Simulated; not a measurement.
# ScSi2: a trial structure relaxed, part 2 of 3

Where does ScSi2 go from the start given, Cr2B type (I4/mcm, No. 140)?

DFT PBE, scalar-relativistic, plane waves, PAW. The steps go on from the part before.

### 3 Rough relaxation on the coarse mesh

input.yaml

```yaml
crystal:
  lattice:
    - [-3.0066569722, 3.0066569722, 2.5027447429]
    - [3.0066569722, -3.0066569722, 2.5027447429]
    - [3.0066569722, 3.0066569722, -2.5027447429]
  atoms:
    - { symbol: Sc, position: [0.25, 0.25, 0.0] }
    - { symbol: Sc, position: [0.75, 0.75, 0.0] }
    - { symbol: Si, position: [0.667, 0.167, 0.834] }
    - { symbol: Si, position: [0.167, 0.333, 0.5] }
    - { symbol: Si, position: [0.333, 0.833, 0.166] }
    - { symbol: Si, position: [0.833, 0.667, 0.5] }
basis:
  ecutwfc: 420
kpoints:
  mp_grid: { grid: [4, 4, 4] }
hamiltonian:
  xc: pbe
scf:
  occupations: { method: gaussian, width: 0.1 }
  lower_state_search: "off"
output:
  forces: true
  stress: true
  eigenvalues: true
relax:
  adjacent_minimum: "off"
  f_tol: 0.04
  max_steps: 70
  cell: { stress_tol: 0.4 }
```

Run with:

```bash
$ dft run input.yaml --threads 1 --pin off --max-ram 2560MiB --backend cpu --events-out ev --progress --plain --runs-dir out
```

What it wrote:

```text
Warning: RAYON_NUM_THREADS=1 ignored (pool sized by the plan → 1); use --threads N
Engine: dft, x86_64-unknown-linux-gnu
Pseudopotentials: kind: paw
Pseudopotential: Sc, paw, valence charge 11, recommended cutoff 420 eV (normal), Sc.paw
Pseudopotential: Si, paw, valence charge 4, recommended cutoff 420 eV (normal), Si.paw
Functional definition: PBE
  parameter kappa = 0.804
  parameter beta = 0.06672455060314922
  exchange = pbe_x(kappa = kappa, mu = beta*pi^2/3)
  correlation = pbe_c(beta = beta)
Crystal: 6 atoms, lattice volume = 90.499 Å³
Basis set: ecut = 420 eV, 1745 PW (Γ), exchange–correlation on 72×72×72 points (8 copies of the dense FFT grid, shifted against one another)
Bands: 25, of which v1, the nominal top of the filled ones, is band 19 counted from 1 (18 counted from 0)
Symmetry: 16 space group operations
Space group: I4/mcm (ITA 140), of the structure as read, at distance tolerance 4.5e-5 Å
k-points: 13 of 64
Non-local potential: Sc, projectors of the file, l = 0: 3, l = 1: 2, l = 2: 3, l = 3: 1
Non-local potential: Si, projectors of the file, l = 0: 2, l = 1: 2, l = 2: 2
PAW form: soft (Blöchl's): semilocal exchange-correlation on the pseudo side does not see the compensation charge
PAW one-centre angular grid: Sc, 590 points (default); XC on 64 Gauss nodes
PAW one-centre angular grid: Si, 110 points (default); XC on 64 Gauss nodes
Initial density: superposition of atomic densities (neutral atoms: chi_scale 0, normalization atom), corrected by the library's trained network
Initial wavefunctions: pseudopotential atomic-orbital guess
Functional: x = pbe(κ = 0.804, μ = 0.2195149727645171), c = pbe(β = 0.06672455060314922)
SCF iter   1: F=—  HF=-6811.990694 eV  |F-HF|=—  |Δ(HF+E_count)|=         —  Δρ=6.69e-3  dr2=7.58e-2  ethr=1.77e-3  ⟨swp⟩=5.8  Hψ=1583  notcnv=0
preconditioner: auto → Kerker (q_TF=auto, 2.361 Å⁻¹)  [metal: Δε(μ)=0.021 eV  Ē_g=6.023 eV  σ=0.100 eV  W_gap=0.12  n_scr=16 (ndim 8)  ℏωp=18.3 eV  f_vac=0.000  D(μ)=5.84/eV (n_scr^D=70)]
SCF iter   2: F=—  HF=-6811.978382 eV  |F-HF|=—  |Δ(HF+E_count)|=   1.23e-2  Δρ=2.78e-3  dr2=7.56e-3  ethr=1.99e-4  ⟨swp⟩=2.0  Hψ=501  notcnv=0  defer=9
SCF iter   3: F=—  HF=-6811.977410 eV  |F-HF|=—  |Δ(HF+E_count)|=   9.72e-4  Δρ=9.83e-4  dr2=5.97e-4  ethr=1.99e-5  ⟨swp⟩=2.0  Hψ=359  notcnv=0  defer=9
SCF iter   4: F=—  HF=-6811.977412 eV  |F-HF|=—  |Δ(HF+E_count)|=   2.31e-6  Δρ=1.50e-4  dr2=1.59e-5  ethr=1.57e-6  ⟨swp⟩=2.6  Hψ=507  notcnv=0  defer=9
SCF iter   5: F=—  HF=-6811.977426 eV  |F-HF|=—  |Δ(HF+E_count)|=   1.42e-5  Δρ=2.30e-5  dr2=5.21e-7  ethr=4.20e-8  ⟨swp⟩=2.7  Hψ=501  notcnv=0  defer=9
SCF iter   6: F=-6811.977426 eV  HF=-6811.977426 eV  |F-HF|=3.42e-9  |Δ(HF+E_count)|=   1.41e-8  Δρ=3.01e-6  dr2=8.87e-9  ethr=2.63e-10  ⟨swp⟩=7.9  Hψ=1377  notcnv=0
SCF 1 converged in 6 iterations: F = -6811.977426 eV  dr2 = 8.87e-9
relax step   1: F+E_penalty+E_count = -6811.97742597 eV  Δ(F+E_penalty+E_count) = +0.000e0 eV  max|allowed force component| = 6.199e-1 eV/Å  Δτ_max = 0.0000 Å  P = +28.878 GPa  Ω = 90.499 Å³  (6 SCF iters, dr2 threshold 1.00e-7 eV, accepted)
Crystal: 6 atoms, lattice volume = 103.001 Å³
Basis set: ecut = 420 eV, 2009 PW (Γ), exchange–correlation on 72×72×72 points (8 copies of the dense FFT grid, shifted against one another)
Initial density: handed on by an earlier stage of this run
Initial wavefunctions: those handed on with the density
SCF iter   1: F=—  HF=-6813.752431 eV  |F-HF|=—  |Δ(HF+E_count)|=         —  Δρ=1.86e-2  dr2=1.24e0  ethr=3.10e-3  ⟨swp⟩=6.6  Hψ=1447  notcnv=0
preconditioner: auto → Kerker (q_TF=auto, 2.311 Å⁻¹)  [metal: Δε(μ)=0.091 eV  Ē_g=5.719 eV  σ=0.100 eV  W_gap=0.44  n_scr=16 (ndim 8)  ℏωp=17.2 eV  f_vac=0.000  D(μ)=4.10/eV (n_scr^D=34)]
SCF iter   2: F=—  HF=-6813.546985 eV  |F-HF|=—  |Δ(HF+E_count)|=   2.05e-1  Δρ=6.56e-3  dr2=1.54e-1  ethr=3.10e-3  ⟨swp⟩=2.1  Hψ=495  notcnv=0  defer=13
SCF iter   3: F=—  HF=-6813.512250 eV  |F-HF|=—  |Δ(HF+E_count)|=   3.47e-2  Δρ=2.60e-3  dr2=1.74e-2  ethr=4.06e-4  ⟨swp⟩=2.2  Hψ=400  notcnv=0  defer=13
SCF iter   4: F=—  HF=-6813.508112 eV  |F-HF|=—  |Δ(HF+E_count)|=   4.14e-3  Δρ=6.69e-4  dr2=4.27e-4  ethr=4.57e-5  ⟨swp⟩=2.1  Hψ=430  notcnv=0  defer=13
SCF iter   5: F=—  HF=-6813.508164 eV  |F-HF|=—  |Δ(HF+E_count)|=   5.15e-5  Δρ=1.20e-4  dr2=2.74e-5  ethr=1.12e-6  ⟨swp⟩=2.2  Hψ=453  notcnv=0  defer=12
SCF iter   6: F=—  HF=-6813.508161 eV  |F-HF|=—  |Δ(HF+E_count)|=   2.84e-6  Δρ=2.47e-5  dr2=9.50e-7  ethr=7.21e-8  ⟨swp⟩=2.0  Hψ=416  notcnv=0  defer=12
SCF iter   7: F=-6813.508161 eV  HF=-6813.508161 eV  |F-HF|=1.31e-8  |Δ(HF+E_count)|=   9.46e-8  Δρ=3.95e-6  dr2=2.17e-8  ethr=1.58e-9  ⟨swp⟩=8.8  Hψ=1480  notcnv=0
SCF 2 converged in 7 iterations: F = -6813.508161 eV  dr2 = 2.17e-8
relax step   2: F+E_penalty+E_count = -6813.50816106 eV  Δ(F+E_penalty+E_count) = -1.531e0 eV  max|allowed force component| = 3.337e-1 eV/Å  Δτ_max = 0.0274 Å  P = +9.867 GPa  Ω = 103.001 Å³  energy of the carried Pulay correction = -2.959e-3 eV  (7 SCF iters, dr2 threshold 6.00e-7 eV, accepted)
Crystal: 6 atoms, lattice volume = 109.765 Å³
Basis set: ecut = 420 eV, 2161 PW (Γ), exchange–correlation on 72×72×72 points (8 copies of the dense FFT grid, shifted against one another)
iter 1 solved again at ethr=1.45e-3 eV; its pass at ethr=3.10e-3 eV (dr2=5.50e-1 eV) is discarded
SCF iter   1: F=—  HF=-6814.090266 eV  |F-HF|=—  |Δ(HF+E_count)|=         —  Δρ=1.21e-2  dr2=5.53e-1  ethr=1.45e-3  ⟨swp⟩=1.0  Hψ=1973  notcnv=0
preconditioner: auto → Kerker (q_TF=auto, 2.286 Å⁻¹)  [metal: Δε(μ)=0.119 eV  Ē_g=5.455 eV  σ=0.100 eV  W_gap=0.49  n_scr=16 (ndim 8)  ℏωp=16.6 eV  f_vac=0.000  D(μ)=3.24/eV (n_scr^D=18)]
SCF iter   2: F=—  HF=-6813.998677 eV  |F-HF|=—  |Δ(HF+E_count)|=   9.16e-2  Δρ=4.50e-3  dr2=6.98e-2  ethr=1.45e-3  ⟨swp⟩=2.3  Hψ=453  notcnv=0
SCF iter   3: F=—  HF=-6813.983905 eV  |F-HF|=—  |Δ(HF+E_count)|=   1.48e-2  Δρ=2.11e-3  dr2=6.82e-3  ethr=1.84e-4  ⟨swp⟩=2.2  Hψ=410  notcnv=0
SCF iter   4: F=—  HF=-6813.982033 eV  |F-HF|=—  |Δ(HF+E_count)|=   1.87e-3  Δρ=3.96e-4  dr2=3.43e-4  ethr=1.79e-5  ⟨swp⟩=2.8  Hψ=593  notcnv=0
SCF iter   5: F=—  HF=-6813.982009 eV  |F-HF|=—  |Δ(HF+E_count)|=   2.35e-5  Δρ=1.27e-4  dr2=2.36e-5  ethr=9.02e-7  ⟨swp⟩=2.1  Hψ=427  notcnv=0
SCF iter   6: F=-6813.982009 eV  HF=-6813.982009 eV  |F-HF|=1.15e-7  |Δ(HF+E_count)|=   7.27e-7  Δρ=1.84e-5  dr2=4.27e-7  ethr=1.58e-9  ⟨swp⟩=6.5  Hψ=1667  notcnv=0
SCF 3 converged in 6 iterations: F = -6813.982009 eV  dr2 = 4.27e-7
relax step   3: F+E_penalty+E_count = -6813.98200857 eV  Δ(F+E_penalty+E_count) = -4.738e-1 eV  max|allowed force component| = 2.761e-1 eV/Å  Δτ_max = 0.0625 Å  P = +2.704 GPa  Ω = 109.765 Å³  energy of the carried Pulay correction = -4.407e-3 eV  (6 SCF iters, dr2 threshold 6.00e-7 eV, accepted)
[... from here on, the SCF cycles and remarks between the steps are left out ...]
relax step   4: F+E_penalty+E_count = -6814.33940439 eV  Δ(F+E_penalty+E_count) = -3.574e-1 eV  max|allowed force component| = 1.335e-1 eV/Å  Δτ_max = 0.1235 Å  P = +0.592 GPa  Ω = 112.262 Å³  energy of the carried Pulay correction = -4.917e-3 eV  (6 SCF iters, dr2 threshold 6.00e-7 eV, accepted)
relax step   5: F+E_penalty+E_count = -6814.55200966 eV  Δ(F+E_penalty+E_count) = -2.126e-1 eV  max|allowed force component| = 3.162e-1 eV/Å  Δτ_max = 0.0587 Å  P = +0.558 GPa  Ω = 113.058 Å³  energy of the carried Pulay correction = -5.077e-3 eV  (6 SCF iters, dr2 threshold 6.00e-7 eV, accepted)
relax step   6: F+E_penalty+E_count = -6814.71934962 eV  Δ(F+E_penalty+E_count) = -1.673e-1 eV  max|allowed force component| = 7.761e-2 eV/Å  Δτ_max = 0.0502 Å  P = -0.540 GPa  Ω = 113.575 Å³  energy of the carried Pulay correction = -5.181e-3 eV  (6 SCF iters, dr2 threshold 6.00e-7 eV, accepted)
relax step   7: F+E_penalty+E_count = -6814.73984432 eV  Δ(F+E_penalty+E_count) = -2.049e-2 eV  max|allowed force component| = 9.006e-2 eV/Å  Δτ_max = 0.0148 Å  P = -0.374 GPa  Ω = 113.032 Å³  energy of the carried Pulay correction = -5.072e-3 eV  (6 SCF iters, dr2 threshold 6.00e-7 eV, accepted)
relax step   8: F+E_penalty+E_count = -6814.75232093 eV  Δ(F+E_penalty+E_count) = -1.248e-2 eV  max|allowed force component| = 6.785e-2 eV/Å  Δτ_max = 0.0587 Å  P = -0.154 GPa  Ω = 111.842 Å³  energy of the carried Pulay correction = -4.832e-3 eV  (6 SCF iters, dr2 threshold 5.07e-7 eV, accepted)
relax step   9: F+E_penalty+E_count = -6814.77762082 eV  Δ(F+E_penalty+E_count) = -2.530e-2 eV  max|allowed force component| = 5.827e-2 eV/Å  Δτ_max = 0.0285 Å  P = +0.161 GPa  Ω = 110.852 Å³  energy of the carried Pulay correction = -4.631e-3 eV  (6 SCF iters, dr2 threshold 6.00e-7 eV, accepted)
relax step  10: F+E_penalty+E_count = -6814.90642725 eV  Δ(F+E_penalty+E_count) = -1.288e-1 eV  max|allowed force component| = 3.144e-3 eV/Å  Δτ_max = 0.0358 Å  P = +0.863 GPa  Ω = 108.975 Å³  energy of the carried Pulay correction = -4.243e-3 eV  (5 SCF iters, dr2 threshold 6.00e-7 eV, accepted)
relax step  11: F+E_penalty+E_count = -6814.95882494 eV  Δ(F+E_penalty+E_count) = -5.240e-2 eV  max|allowed force component| = 8.737e-2 eV/Å  Δτ_max = 0.0241 Å  P = +0.734 GPa  Ω = 107.848 Å³  energy of the carried Pulay correction = -4.007e-3 eV  (5 SCF iters, dr2 threshold 6.00e-7 eV, accepted)
relax step  12: F+E_penalty+E_count = -6815.02623638 eV  Δ(F+E_penalty+E_count) = -6.741e-2 eV  max|allowed force component| = 1.763e-1 eV/Å  Δτ_max = 0.0620 Å  P = -0.146 GPa  Ω = 107.434 Å³  energy of the carried Pulay correction = -3.919e-3 eV  (6 SCF iters, dr2 threshold 6.00e-7 eV, accepted)
relax step  13: F+E_penalty+E_count = -6815.21990872 eV  Δ(F+E_penalty+E_count) = -1.937e-1 eV  max|allowed force component| = 2.478e-1 eV/Å  Δτ_max = 0.1042 Å  P = +1.135 GPa  Ω = 104.027 Å³  energy of the carried Pulay correction = -3.185e-3 eV  (6 SCF iters, dr2 threshold 6.00e-7 eV, accepted)
relax step  14: F+E_penalty+E_count = -6815.27419211 eV  Δ(F+E_penalty+E_count) = -5.428e-2 eV  max|allowed force component| = 1.672e-1 eV/Å  Δτ_max = 0.0708 Å  P = +3.223 GPa  Ω = 102.935 Å³  energy of the carried Pulay correction = -2.944e-3 eV  (6 SCF iters, dr2 threshold 6.00e-7 eV, accepted)
relax step  15: F+E_penalty+E_count = -6815.39331610 eV  Δ(F+E_penalty+E_count) = -1.191e-1 eV  max|allowed force component| = 1.574e-1 eV/Å  Δτ_max = 0.1888 Å  P = +1.497 GPa  Ω = 103.680 Å³  energy of the carried Pulay correction = -3.109e-3 eV  (6 SCF iters, dr2 threshold 6.00e-7 eV, accepted)
relax step  16: F+E_penalty+E_count = -6815.56023549 eV  Δ(F+E_penalty+E_count) = -1.669e-1 eV  max|allowed force component| = 8.605e-2 eV/Å  Δτ_max = 0.1951 Å  P = -1.210 GPa  Ω = 107.784 Å³  energy of the carried Pulay correction = -3.993e-3 eV  (6 SCF iters, dr2 threshold 6.00e-7 eV, accepted)
relax step  17: F+E_penalty+E_count = -6815.58870922 eV  Δ(F+E_penalty+E_count) = -2.847e-2 eV  max|allowed force component| = 2.940e-2 eV/Å  Δτ_max = 0.1929 Å  P = -1.184 GPa  Ω = 108.003 Å³  energy of the carried Pulay correction = -4.039e-3 eV  (6 SCF iters, dr2 threshold 6.00e-7 eV, accepted)
relax step  18: F+E_penalty+E_count = -6815.59748962 eV  Δ(F+E_penalty+E_count) = -8.780e-3 eV  max|allowed force component| = 2.965e-3 eV/Å  Δτ_max = 0.0431 Å  P = +0.043 GPa  Ω = 107.151 Å³  energy of the carried Pulay correction = -3.859e-3 eV  (5 SCF iters, dr2 threshold 6.00e-7 eV, accepted)
relax step  19: F+E_penalty+E_count = -6816.33686006 eV  Δ(F+E_penalty+E_count) = -7.394e-1 eV  max|allowed force component| = 3.072e-3 eV/Å  Δτ_max = 0.0000 Å  P = +5.258 GPa  Ω = 107.151 Å³  stress off target by 1.46e1 GPa  SCF on the basis re-selected at this cell (its energy is not comparable with the rows above)  (7 SCF iters)
relax step  20: F+E_penalty+E_count = -6816.62089723 eV  Δ(F+E_penalty+E_count) = -2.840e-1 eV  max|allowed force component| = 9.403e-4 eV/Å  Δτ_max = 0.0037 Å  P = +3.336 GPa  Ω = 108.884 Å³  energy of the carried Pulay correction = -2.638e-4 eV  (6 SCF iters, dr2 threshold 6.00e-7 eV, accepted)
relax step  21: F+E_penalty+E_count = -6816.81741906 eV  Δ(F+E_penalty+E_count) = -1.965e-1 eV  max|allowed force component| = 1.234e-3 eV/Å  Δτ_max = 0.0003 Å  P = +2.139 GPa  Ω = 109.891 Å³  energy of the carried Pulay correction = -3.989e-4 eV  (6 SCF iters, dr2 threshold 6.00e-7 eV, accepted)
relax step  22: F+E_penalty+E_count = -6816.92256193 eV  Δ(F+E_penalty+E_count) = -1.051e-1 eV  max|allowed force component| = 2.559e-4 eV/Å  Δτ_max = 0.0013 Å  P = +0.953 GPa  Ω = 110.981 Å³  energy of the carried Pulay correction = -5.639e-4 eV  (6 SCF iters, dr2 threshold 6.00e-7 eV, accepted)
relax step  23: F+E_penalty+E_count = -6816.93930221 eV  Δ(F+E_penalty+E_count) = -1.674e-2 eV  max|allowed force component| = 1.328e-4 eV/Å  Δτ_max = 0.0005 Å  P = +0.096 GPa  Ω = 111.856 Å³  energy of the carried Pulay correction = -7.157e-4 eV  (6 SCF iters, dr2 threshold 6.00e-7 eV, accepted)
Basis set: ecut = 420 eV, 2221 PW (Γ), exchange–correlation on 80×80×80 points (8 copies of the dense FFT grid, shifted against one another)
iter 1 solved again at ethr=5.01e-8 eV; its pass at ethr=3.10e-3 eV (dr2=1.91e-5 eV) is discarded
SCF iter   1: F=—  HF=-6816.943141 eV  |F-HF|=—  |Δ(HF+E_count)|=         —  Δρ=1.46e-4  dr2=2.39e-6  ethr=5.01e-8  ⟨swp⟩=3.2  Hψ=2475  notcnv=0
preconditioner: auto → Kerker (q_TF=auto, 2.279 Å⁻¹)  [metal: Δε(μ)=0.067 eV  Ē_g=5.917 eV  σ=0.100 eV  W_gap=0.33  n_scr=14 (ndim 8)  ℏωp=16.5 eV  f_vac=0.000  D(μ)=2.72/eV (n_scr^D=14)]
SCF iter   2: F=—  HF=-6816.943188 eV  |F-HF|=—  |Δ(HF+E_count)|=   4.70e-5  Δρ=7.83e-5  dr2=6.78e-7  ethr=6.30e-9  ⟨swp⟩=2.0  Hψ=439  notcnv=0
SCF iter   3: F=-6816.943198 eV  HF=-6816.943198 eV  |F-HF|=2.76e-9  |Δ(HF+E_count)|=   1.02e-5  Δρ=2.34e-6  dr2=2.99e-9  ethr=1.01e-11  ⟨swp⟩=5.5  Hψ=1639  notcnv=0
SCF 24 converged in 3 iterations: F = -6816.943198 eV  dr2 = 2.99e-9
relax step  24: F+E_penalty+E_count = -6816.94319795 eV  Δ(F+E_penalty+E_count) = -3.896e-3 eV  max|allowed force component| = 1.327e-4 eV/Å  Δτ_max = 0.0000 Å  P = +0.124 GPa  Ω = 111.856 Å³  stress off target by 2.50e-1 GPa  SCF on the basis re-selected at this cell (its energy is not comparable with the rows above)  (3 SCF iters)
basis re-selected at this cell: Δ(F+E_penalty+E_count) = -3.896e-3 eV, ΔP = +0.028 GPa vs the last step (what re-selecting the basis moved, of the pressure what is left beyond the Pulay correction that the steps carried, after the strain that the cell walked since its last selection, with what the two solves' SCF thresholds leave and, on support functions, any second-order correction that the steps lacked; it is no measure of the basis error at this ecutwfc). The dense FFT grid was sized anew with the basis: this SCF ran on 40×40×40 points, the steps before it on 36×36×36, so part of this shift can come from that change (see relax.cell in the input reference). This SCF's stress stands 2.50e-1 GPa from its target on what of the cell is left free (relax.cell.stress_tol is 4.00e-1 GPa) and its largest allowed force component is 1.33e-4 eV/Å (relax.f_tol is 4.00e-2 eV/Å): within both
SCF converged after 3 iterations
Free energy (F): -6816.943198 eV
Harris-Foulkes:  -6816.943198 eV  (|F-HF|=2.76e-9)
Internal energy: -6816.929579 eV  (E = F + TS)
E sigma→0 (E₀):  -6816.936389 eV
Entropy (-TS):   -0.013619 eV (-2.270 meV/atom)
Fermi energy:    8.922883 eV
--- Per-component energies (eV) ---
  E_band       = -282.216128
  E_kinetic    = 687.838540
  E_local      = -1980.624304  (includes V_loc(G=0)·N_el)
  E_nonlocal   = 267.712081
  E_hartree    = 717.034697
  E_xc         = -432.694487
  E_vxc        = -449.754524  (∫ρ·V_xc dr)
  E_paw        = -3961.388176  (= ΣΔE_a)
  E_vpaw       = -241.458357  (= ΣTr[D̂ρ^β])
  E_aug_tail   = 0.000045  (compensation charges beyond the density's cutoff)
  E_ewald      = -2114.807975
  E_smearing   = -0.013619  (= −TS)
  E_closure    = -0.000000  (closes the sum)
  Σ components = -6816.943198   (vs F -6816.943198, Δ=0.00e0)
--- Forces (eV/Å), atoms counted from 1 ---
  atom   1  Sc     0.00000000    -0.00000000     0.00000000
  atom   2  Sc     0.00000000     0.00000000     0.00000000
  atom   3  Si     0.00013270     0.00013270     0.00000000
  atom   4  Si    -0.00013270     0.00013270    -0.00000000
  atom   5  Si    -0.00013270    -0.00013270     0.00000000
  atom   6  Si     0.00013270    -0.00013270    -0.00000000
  max |Σ_I F_I| component: 2.71e-20 eV/Å
--- Stress (GPa, compression-positive) ---
        0.249616       0.000000      -0.000000
        0.000000       0.249616       0.000000
       -0.000000       0.000000      -0.128239
  P = ⅓ Tr σ = 0.1237 GPa (1.237 kbar)
--- Band table (eV; the first three rows and the last of 13) ---
  k-point 0: bands = ["-40.1517", "-40.1410", "-18.8851", "-18.8754", "-18.8250", "-18.8250", "-18.7597", "-18.7597", "-2.4824", "2.1118", "2.1118", "3.9356", "4.4152", "6.2999", "6.8705", "7.2183", "7.2183", "7.9313", "8.0442", "8.0442", "8.5684", "10.2776", "10.5163", "10.5163", "11.3889"]
  k-point 1: bands = ["-40.1492", "-40.1433", "-18.8917", "-18.8706", "-18.8288", "-18.7990", "-18.7884", "-18.7567", "-1.8032", "1.0611", "1.2162", "3.3077", "5.7947", "6.6527", "6.7773", "6.9668", "7.0292", "7.7421", "7.7493", "9.6938", "9.7019", "10.0717", "10.6487", "10.7560", "11.1018"]
  k-point 2: bands = ["-40.1468", "-40.1457", "-18.8983", "-18.8658", "-18.8379", "-18.8326", "-18.7538", "-18.7516", "-0.0798", "0.4812", "0.4857", "0.7370", "6.0033", "6.5986", "7.0608", "7.9578", "8.2796", "9.0613", "9.1737", "9.4876", "10.1149", "10.6846", "10.7900", "10.9031", "11.0794"]
  k-point 12: bands = ["-40.1505", "-40.1419", "-18.9127", "-18.8566", "-18.8299", "-18.8299", "-18.7574", "-18.7574", "-1.7583", "2.2889", "2.2889", "2.9269", "3.7616", "3.8209", "6.4979", "6.4979", "7.7199", "7.7199", "8.0738", "8.2238", "10.6362", "11.1659", "11.7984", "12.0484", "12.2298"]
--- Relaxed structure (22 steps of the walk, 22 accepted, 2 SCFs on fresh bases) ---
  F+E_penalty+E_count = -6816.94319795 eV   max|allowed force component| = 1.327e-4 eV/Å   (the final SCF, on the basis selected at the relaxed cell)
  cell:  # Å, volume = 111.8558 Å³
    - [-2.587221017756461, 2.587221017756461, 4.177645618519082]
    - [2.587221017756461, -2.587221017756461, 4.177645618519082]
    - [2.587221017756461, 2.587221017756461, -4.177645618519082]
  atoms:
    - { symbol: Sc, position: [0.24999999999999997, 0.24999999999999997, -3.3017488305480182e-18] }
    - { symbol: Sc, position: [0.75, 0.75, -3.301748830548018e-18] }
    - { symbol: Si, position: [0.7499810745807962, 0.24998107458079627, 0.9999621491615923] }
    - { symbol: Si, position: [0.24998107458079613, 0.2500189254192039, 0.5] }
    - { symbol: Si, position: [0.2500189254192038, 0.7500189254192038, 3.785083840771031e-5] }
    - { symbol: Si, position: [0.7500189254192037, 0.7499810745807961, 0.5000000000000001] }
```

It took 96 s on 1 thread of AMD EPYC 7R43 (Zen 3), shared host; peak memory 0.44 GiB.

The steps of the relaxation:

| step | energy from step 1 (eV/cell) | largest force component (eV/Å) | pressure (GPa) | volume (Å³) |
| --- | --- | --- | --- | --- |
| 1 | 0.0000 | 0.6199 | 28.88 | 90.50 |
| 2 | -1.5307 | 0.3337 | 9.87 | 103.00 |
| 3 | -2.0046 | 0.2761 | 2.70 | 109.76 |
| 4 | -2.3620 | 0.1335 | 0.59 | 112.26 |
| 5 | -2.5746 | 0.3162 | 0.56 | 113.06 |
| 6 | -2.7419 | 0.0776 | -0.54 | 113.57 |
| 7 | -2.7624 | 0.0901 | -0.37 | 113.03 |
| 8 | -2.7749 | 0.0679 | -0.15 | 111.84 |
| 9 | -2.8002 | 0.0583 | 0.16 | 110.85 |
| 10 | -2.9290 | 0.0031 | 0.86 | 108.98 |
| 11 | -2.9814 | 0.0874 | 0.73 | 107.85 |
| 12 | -3.0488 | 0.1763 | -0.15 | 107.43 |
| 13 | -3.2425 | 0.2478 | 1.14 | 104.03 |
| 14 | -3.2968 | 0.1672 | 3.22 | 102.94 |
| 15 | -3.4159 | 0.1574 | 1.50 | 103.68 |
| 16 | -3.5828 | 0.0860 | -1.21 | 107.78 |
| 17 | -3.6113 | 0.0294 | -1.18 | 108.00 |
| 18 | -3.6201 | 0.0030 | 0.04 | 107.15 |
| 19 | -4.3594 | 0.0031 | 5.26 | 107.15 |
| 20 | -4.6435 | 0.0009 | 3.34 | 108.88 |
| 21 | -4.8400 | 0.0012 | 2.14 | 109.89 |
| 22 | -4.9451 | 0.0003 | 0.95 | 110.98 |
| 23 | -4.9619 | 0.0001 | 0.10 | 111.86 |
| 24 | -4.9658 | 0.0001 | 0.12 | 111.86 |

Step 1 is the start. Steps 19, 24 each repeat the geometry before them on a plane-wave basis chosen anew, so the energy can jump there without any move.

Lengths and angles in the start's conventional setting:

|  | before | after | change |
| --- | --- | --- | --- |
| a (Å) | 6.013 | 5.174 | -14.0 % |
| b (Å) | 6.013 | 5.174 | -14.0 % |
| c (Å) | 5.005 | 8.355 | +66.9 % |
| volume (Å³/atom) | 15.08 | 18.64 | +23.6 % |
| shortest distance (Å) | 2.503 | 2.587 | +3.4 % |
| space group (0.01 Å) | I4/mcm | P4/mmm | changed |

[end of part 2 of 3]
